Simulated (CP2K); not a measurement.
# SiNH4ClO (SMILES N[SiH](O)Cl): B3LYP/6-31G(d) (spherical functions)

Aim: the vertical singlet–triplet gap of SiNH4ClO at B3LYP/6-31G* (spherical functions), from 2 runs. 

The results are computed with CP2K 2026.2.

3 further runs of the same task are left out: 3 set aside as unsound or not needed.

## Step 1: The molecule

SiNH4ClO: 8 atoms, total charge 0, spin state singlet. As SMILES, `N[SiH](O)Cl`. The coordinates come from a PBE0-D4/def2-TZVP relaxation. This is one conformer, not always the lowest.

Bond lengths: N1–Si2 1.700 Å, Si2–O3 1.631 Å, Si2–Cl4 2.058 Å, N1–H5 1.006 Å, N1–H6 1.007 Å, Si2–H7 1.474 Å, O3–H8 0.960 Å. Angles: N1–Si2–O3 111.2°, N1–Si2–Cl4 104.5°, O3–Si2–Cl4 112.6°, N1–Si2–H7 117.4°, O3–Si2–H7 103.8°, Cl4–Si2–H7 107.5°, Si2–N1–H5 120.7°, Si2–N1–H6 121.4°, Si2–O3–H8 116.7°, H5–N1–H6 112.4°.

## Step 2: A single-point energy at B3LYP/6-31G(d) (spherical functions)

molecule.xyz

```xyz
8

N     -0.749800     0.885600    -0.289000
Si     0.524400    -0.226200    -0.115300
O      0.551300    -0.861300     1.386900
Cl     0.173100    -1.641600    -1.566900
H     -1.217200     0.998000    -1.172700
H     -0.806900     1.712400     0.283000
H      1.896700     0.277200    -0.308600
H     -0.279500    -1.201200     1.726700
```

mol.inp

```
&GLOBAL
    PROJECT_NAME mol
    RUN_TYPE ENERGY
    PRINT_LEVEL MEDIUM
&END GLOBAL

&FORCE_EVAL
    METHOD Quickstep
    &DFT
        BASIS_SET_FILE_NAME ./6_31gs.basis
        POTENTIAL_FILE_NAME POTENTIAL
        CHARGE 0
        MULTIPLICITY 1
        ! Quickstep
        &QS
            METHOD GAPW
            EPS_DEFAULT 1.0E-10
        &END QS
        ! real-space grids
        &MGRID
            CUTOFF 280
            REL_CUTOFF 50
            NGRIDS 4
        &END MGRID
        &POISSON
            PERIODIC NONE
            POISSON_SOLVER MULTIPOLE
        &END POISSON
        &SCF
            SCF_GUESS ATOMIC
            EPS_SCF 1.0E-07
            MAX_SCF 100
            ADDED_MOS 10
            &DIAGONALIZATION
                ALGORITHM STANDARD
            &END DIAGONALIZATION
            &MIXING
                METHOD DIRECT_P_MIXING
                ALPHA 0.4
            &END MIXING
        &END SCF
        ! functional
        &XC
            &XC_FUNCTIONAL
                &HYB_GGA_XC_B3LYP
                &END HYB_GGA_XC_B3LYP
            &END XC_FUNCTIONAL
            &HF
                FRACTION 0.2
                &SCREENING
                    EPS_SCHWARZ 1.0E-10
                    SCREEN_ON_INITIAL_P F
                &END SCREENING
                &INTERACTION_POTENTIAL
                    POTENTIAL_TYPE COULOMB
                &END INTERACTION_POTENTIAL
                &MEMORY
                    MAX_MEMORY 1050
                &END MEMORY
            &END HF
        &END XC
        ! extra output
        &PRINT
            &MOMENTS
                PERIODIC F
                REFERENCE COM
                MAX_MOMENT 1
            &END MOMENTS
            &MO ON
                ENERGIES T
                OCCUPATION_NUMBERS T
                NDIGITS 6
                &EACH
                    QS_SCF 0
                &END EACH
                ADD_LAST NUMERIC
            &END MO
            &LOWDIN ON
            &END LOWDIN
            &HIRSHFELD OFF
            &END HIRSHFELD
            &MO_MOLDEN ON
                NDIGITS 8
            &END MO_MOLDEN
        &END PRINT
    &END DFT
    ! structure
    &SUBSYS
        &CELL
            ABC [angstrom] 10.1 10.4 10.3
            PERIODIC NONE
        &END CELL
        &TOPOLOGY
            COORD_FILE_NAME molecule.xyz
            COORD_FILE_FORMAT XYZ
            &CENTER_COORDINATES
            &END CENTER_COORDINATES
        &END TOPOLOGY
        &KIND N
            BASIS_SET 6-31Gs
            POTENTIAL ALL
            LEBEDEV_GRID 194
            RADIAL_GRID 100
        &END KIND
        &KIND Si
            BASIS_SET 6-31Gs
            POTENTIAL ALL
            LEBEDEV_GRID 194
            RADIAL_GRID 100
        &END KIND
        &KIND O
            BASIS_SET 6-31Gs
            POTENTIAL ALL
            LEBEDEV_GRID 194
            RADIAL_GRID 100
        &END KIND
        &KIND Cl
            BASIS_SET 6-31Gs
            POTENTIAL ALL
            LEBEDEV_GRID 194
            RADIAL_GRID 100
        &END KIND
        &KIND H
            BASIS_SET 6-31Gs
            POTENTIAL ALL
            LEBEDEV_GRID 194
            RADIAL_GRID 100
        &END KIND
    &END SUBSYS
&END FORCE_EVAL
```

Command:

```
$ OMP_NUM_THREADS=1 cp2k.psmp -i mol.inp > mol.out 2>&1
```

Output:

```text
CP2K| version string:                                       CP2K version 2026.2
[...]
 GLOBAL| Method name                                                        CP2K
[...]
 GLOBAL| Run type                                                         ENERGY
[...]
 DFT| Spin restricted Kohn-Sham (RKS) calculation                            RKS
 DFT| Multiplicity                                                             1
[...]
 DFT| Charge                                                                   0
[...]
 FUNCTIONAL| HYB_GGA_XC_B3LYP:
[...]
 QS| Method:                                                                GAPW
[...]
 QS| Density cutoff [a.u.]:                                                140.0
[...]
 QS| Relative density cutoff [a.u.]:                                        25.0
[...]
                             - Atoms:                                          8
[...]
                             - Spherical basis functions:                     72
[...]
 Number of electrons:                                                         50
[...]
     1 P_Mix/Diag. 0.40E+00    5.7     0.50054645      -882.7308434092 -8.83E+02
[...]
    14 DIIS/Diag.  0.91E-07    1.3     0.00000007      -882.1825975644  3.41E-13
  *** SCF run converged in    14 steps ***
[...]
  Overlap energy of the core charge distribution:               0.00000063527033
  Self energy of the core charge distribution:               -450.85442644796751
  Core Hamiltonian energy:                                   -438.79594429916870
  Hartree energy:                                             119.50253579676519
  Exchange-correlation energy:                                -13.83638911893958
  Hartree-Fock Exchange energy:                               -12.86839134348038
[...]
                     Mulliken Population Analysis
 #  Atom  Element  Kind  Atomic population                           Net charge
       1     N        1          7.856563                             -0.856563
       2     Si       2         13.209271                              0.790729
       3     O        3          8.675132                             -0.675132
       4     Cl       4         17.293233                             -0.293233
       5     H        5          0.656879                              0.343121
       6     H        5          0.660888                              0.339112
       7     H        5          1.081456                             -0.081456
       8     H        5          0.566579                              0.433421
 # Total charge                             50.000000                 -0.000000
[...]
  Dipole moment [Debye]
    X= -0.1792122E+01 Y=  0.2206588E+01 Z=  0.8328628E+00  Total=      2.9621602
 ENERGY| Total FORCE_EVAL ( QS ) energy [hartree]           -882.182597564375214
[...]
```

Wall time 23 s (1 thread of Arm Neoverse V2, shared host); peak memory 0.62 GiB.

## Step 3: The triplet

run.inp

```
&FORCE_EVAL
 METHOD QS
 &DFT
  BASIS_SET_FILE_NAME ./6_31gs.basis
  POTENTIAL_FILE_NAME POTENTIAL
  MULTIPLICITY 3
  LSD T
  &QS
   METHOD GAPW
   EPS_DEFAULT 1.0E-10
  &END QS
  &MGRID
   CUTOFF 280
   REL_CUTOFF 50
   NGRIDS 4
  &END MGRID
  &POISSON
   PERIODIC NONE
   POISSON_SOLVER MULTIPOLE
  &END POISSON
  # SCF settings
  &SCF
   SCF_GUESS ATOMIC
   EPS_SCF 1.0E-07
   MAX_SCF 150
   ADDED_MOS 5
   &DIAGONALIZATION
    ALGORITHM STANDARD
   &END DIAGONALIZATION
   &MIXING
    METHOD DIRECT_P_MIXING
    ALPHA 0.4
   &END MIXING
  &END SCF
  &XC
   &XC_FUNCTIONAL
    &HYB_GGA_XC_B3LYP
    &END HYB_GGA_XC_B3LYP
   &END XC_FUNCTIONAL
   # exact exchange
   &HF
    FRACTION 0.2
    &SCREENING
     EPS_SCHWARZ 1.0E-10
    &END SCREENING
    &MEMORY
     MAX_MEMORY 1050
    &END MEMORY
   &END HF
  &END XC
  # extra output
  &PRINT
   &MOMENTS
    PERIODIC F
    REFERENCE COM
    MAX_MOMENT 1
   &END MOMENTS
   &MO ON
    ENERGIES T
    OCCUPATION_NUMBERS T
    NDIGITS 6
    &EACH
     QS_SCF 0
    &END EACH
    ADD_LAST NUMERIC
   &END MO
   &LOWDIN ON
   &END LOWDIN
   &HIRSHFELD OFF
   &END HIRSHFELD
  &END PRINT
 &END DFT
 &SUBSYS
  # vacuum box
  &CELL
   ABC 10.1 10.4 10.3
   PERIODIC NONE
  &END CELL
  &COORD
   UNIT bohr
   N     -1.4169166     1.6735415    -0.5461309
   Si     0.9909724    -0.4274560    -0.2178854
   O      1.0418060    -1.6276211     2.6208612
   Cl     0.3271116    -3.1021744    -2.9610119
   H     -2.3001746     1.8859467    -2.2160818
   H     -1.5248200     3.2359670     0.5347925
   H      3.5842435     0.5238321    -0.5831695
   H     -0.5281785    -2.2699390     3.2629901
  &END COORD
  &TOPOLOGY
   &CENTER_COORDINATES
   &END CENTER_COORDINATES
  &END TOPOLOGY
  &KIND N
   BASIS_SET 6-31Gs
   POTENTIAL ALL
   LEBEDEV_GRID 194
   RADIAL_GRID 100
  &END KIND
  &KIND Si
   BASIS_SET 6-31Gs
   POTENTIAL ALL
   LEBEDEV_GRID 194
   RADIAL_GRID 100
  &END KIND
  &KIND O
   BASIS_SET 6-31Gs
   POTENTIAL ALL
   LEBEDEV_GRID 194
   RADIAL_GRID 100
  &END KIND
  &KIND Cl
   BASIS_SET 6-31Gs
   POTENTIAL ALL
   LEBEDEV_GRID 194
   RADIAL_GRID 100
  &END KIND
  &KIND H
   BASIS_SET 6-31Gs
   POTENTIAL ALL
   LEBEDEV_GRID 194
   RADIAL_GRID 100
  &END KIND
 &END SUBSYS
&END FORCE_EVAL
&GLOBAL
 PROJECT_NAME run
 RUN_TYPE ENERGY
 PRINT_LEVEL MEDIUM
&END GLOBAL
```

Command:

```
$ OMP_NUM_THREADS=1 cp2k.psmp -i run.inp -o run.out
```

Output, cut to the lines that bear on the results:

```text
CP2K| version string:                                       CP2K version 2026.2
[...]
 GLOBAL| Method name                                                        CP2K
[...]
 GLOBAL| Run type                                                         ENERGY
[...]
 DFT| Spin unrestricted (spin-polarized) Kohn-Sham calculation               UKS
 DFT| Multiplicity                                                             3
[...]
 DFT| Charge                                                                   0
[...]
 FUNCTIONAL| HYB_GGA_XC_B3LYP:
[...]
 QS| Method:                                                                GAPW
[...]
 QS| Density cutoff [a.u.]:                                                140.0
[...]
 QS| Relative density cutoff [a.u.]:                                        25.0
[...]
                             - Atoms:                                          8
[...]
                             - Spherical basis functions:                     72
[...]
 Number of electrons:                                                         26
[...]
     1 P_Mix/Diag. 0.40E+00    6.7     0.74104012      -882.7660052282 -8.83E+02
[...]
    65 DIIS/Diag.  0.11E-07    2.2     0.00000010      -881.9219492188  4.55E-13
  *** SCF run converged in    65 steps ***
[...]
  Overlap energy of the core charge distribution:               0.00000063527073
  Self energy of the core charge distribution:               -450.85442644796751
  Core Hamiltonian energy:                                   -438.70826569342807
  Hartree energy:                                             119.61891463356635
  Exchange-correlation energy:                                -13.78592152892912
  Hartree-Fock Exchange energy:                               -12.85187468212731
[...]
  Ideal and single determinant S**2 :                    2.000000       2.003345
[...]
                     Mulliken Population Analysis
 #  Atom  Element  Kind  Atomic population (alpha,beta) Net charge  Spin moment
       1     N        1         3.988696     3.210723    -0.199419     0.777973
       2     Si       2         7.032130     6.574611     0.393259     0.457520
[...]
  Dipole moment [Debye]
    X= -0.1399944E+01 Y=  0.9718028E+00 Z=  0.3962208E+00  Total=      1.7496386
 ENERGY| Total FORCE_EVAL ( QS ) energy [hartree]           -881.921949218751365
[...]
```

Run time: 2.6 min. Hardware: 1 thread of Arm Neoverse V2, shared host; peak memory 0.77 GiB.

## Step 4: Summary of results

Level: B3LYP/6-31G* (spherical functions).

```
                                        quantity          value
                           singlet: total energy  -882.18260 Eh
                          singlet: dipole moment         2.96 D
                            singlet: HOMO energy       -7.45 eV
                            singlet: LUMO energy        1.20 eV
                          singlet: HOMO–LUMO gap        8.66 eV
                           triplet: total energy  -881.92195 Eh
                          triplet: dipole moment         1.75 D
     triplet: HOMO energy (highest over α and β)       -1.08 eV
                                   triplet: ⟨S²⟩          2.003
vertical energy of the triplet above the singlet       7.093 eV
```

**Reading.** At this shape the triplet lies 7.09 eV (164 kcal/mol) above the singlet.
